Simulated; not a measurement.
**UB3LYP/6-31G(d) (Cartesian functions) run of GaHBrO (SMILES [OH][Ga][Br])**

What is the vertical doublet–quartet gap of GaHBrO at UB3LYP/6-31G* (Cartesian functions)? 

The calculation is run with an electronic-structure code.

30 further runs of the same task are left out: 30 set aside as unsound or not needed. Runs told in other sessions of the task aren't counted.

### 1 Starting point

GaHBrO has 4 atoms, charge 0, and is taken as a doublet. SMILES: `[OH][Ga][Br]`. Geometry: relaxed at PBE0-D4/def2-TZVP.

Bond lengths: O1–Ga2 1.795 Å, Ga2–Br3 2.313 Å, O1–H4 0.961 Å. Angles: O1–Ga2–Br3 116.0°, Ga2–O1–H4 114.2°.

### 2 A single-point energy at UB3LYP/6-31G(d) (Cartesian functions)

The input, input.yaml:

```yaml
crystal:
  periodic: [false, false, false]
  atoms:
    - {symbol: O, position_ang: [-0.945400, 0.045500, -0.527800]}
    - {symbol: Ga, position_ang: [0.607600, 0.441600, 0.280200]}
    - {symbol: Br, position_ang: [1.823300, -1.358700, 1.075700]}
    - {symbol: H, position_ang: [-1.429900, 0.811300, -0.848400]}
basis:
  gaussian:
    orbitals: "6-31G*"
magnetization:
  spin_polarized: true
  initial_magnetization: 1
accuracy: high
hamiltonian:
  xc: {name: B3LYP}
output: {orbitals: {seedname: orbitals}}
```

Command:

```bash
dft run input.yaml --threads 1 --pin off --max-ram 2610MiB --events-out events.jsonl --progress --plain --runs-dir runs
```

The log of the run:

```text
Warning: RAYON_NUM_THREADS=1 ignored (pool sized by the plan → 1); use --threads N
Functional definition: B3LYP
  name "B3LYP"
  parameter a0 = 0.2
  parameter ax = 0.72
  parameter ac = 0.81
  exchange = (1 - a0 - ax)*slater_x + ax*b88_x + a0*exact_x
  correlation = (1 - ac)*vwn_rpa_c + ac*lyp_c
1525 factors; integrals over basis functions are off by at most 5.4e-9 eV
mean field evaluation 1: about -124469.1962 eV, gradient 4.1e1 eV
mean field evaluation 2: about -124405.4188 eV, gradient 1.2e2 eV
mean field evaluation 4: about -124475.0333 eV, gradient 9.5e0 eV
mean field evaluation 8: about -124475.3902 eV, gradient 6.2e-1 eV
mean field evaluation 16: about -124475.3922 eV, gradient 6.1e-4 eV
mean field -124475.39216303 eV, -4574.3862895400 hartree, gradient 6.4e-8 eV, S^2 0.752902; 0 other end points of the search recorded, 0 dependent functions left out
reference -124475.39219637 eV, -4574.3862907653 hartree; 38, 37 occupied and 49, 50 virtual orbitals, 1525 factors
Total energy: -124475.39219637 eV, -4574.3862907653 hartree
```

It took 13 s on 1 thread of Arm Neoverse V1, shared host; peak memory 0.43 GiB.

### 3 The quartet

The input, run.yaml:

```yaml
basis:
  gaussian: {orbitals: "6-31G*"}
crystal:
  periodic: [false, false, false]
  atoms:
    - {symbol: O, position_ang: [-0.945400, 0.045500, -0.527800]}
    - {symbol: Ga, position_ang: [0.607600, 0.441600, 0.280200]}
    - {symbol: Br, position_ang: [1.823300, -1.358700, 1.075700]}
    - {symbol: H, position_ang: [-1.429900, 0.811300, -0.848400]}
magnetization: {spin_polarized: true, initial_magnetization: 3}
hamiltonian: {xc: {name: B3LYP}}
accuracy: high
output: {orbitals: {seedname: orbitals}}
```

Command:

```bash
dft run run.yaml --threads 1 --pin off --max-ram 2610MiB --events-out events.jsonl --progress --plain --runs-dir runs
```

The log of the run:

```text
Warning: RAYON_NUM_THREADS=1 ignored (pool sized by the plan → 1); use --threads N
Functional definition: B3LYP
  name "B3LYP"
  parameter a0 = 0.2
  parameter ax = 0.72
  parameter ac = 0.81
  exchange = (1 - a0 - ax)*slater_x + ax*b88_x + a0*exact_x
  correlation = (1 - ac)*vwn_rpa_c + ac*lyp_c
1525 factors; integrals over basis functions are off by at most 5.4e-9 eV
mean field evaluation 1: about -124462.3823 eV, gradient 4.2e1 eV
mean field evaluation 2: about -124364.7991 eV, gradient 1.2e2 eV
mean field evaluation 4: about -124462.5290 eV, gradient 3.4e1 eV
mean field evaluation 8: about -124468.1859 eV, gradient 1.2e1 eV
mean field evaluation 16: about -124469.9005 eV, gradient 4.6e-2 eV
mean field evaluation 32: about -124469.1631 eV, gradient 5.2e0 eV
mean field -124469.90093526 eV, -4574.1844906419 hartree, gradient 2.7e-8 eV, S^2 3.754583; 5 other end points of the search recorded, 0 dependent functions left out
reference -124469.90096822 eV, -4574.1844918529 hartree; 39, 36 occupied and 48, 51 virtual orbitals, 1525 factors
Total energy: -124469.90096822 eV, -4574.1844918529 hartree
```

Run time: 24 s. Hardware: 1 thread of Arm Neoverse V1, shared host; peak memory 0.43 GiB.

### 4 Results

At UB3LYP/6-31G* (Cartesian functions):

| quantity | value |
| --- | --- |
| doublet: total energy | -4574.38629 Eh |
| doublet: HOMO energy (highest over α and β) | -6.37 eV |
| doublet: LUMO energy (lowest over α and β) | -4.03 eV |
| doublet: ⟨S²⟩ | 0.753 |
| quartet: total energy | -4574.18449 Eh |
| quartet: HOMO energy (highest over α and β) | -2.98 eV |
| quartet: ⟨S²⟩ | 3.755 |
| vertical energy of the quartet above the doublet | 5.491 eV |

In words: At this shape the quartet lies 5.49 eV (530 kJ/mol) above the doublet.
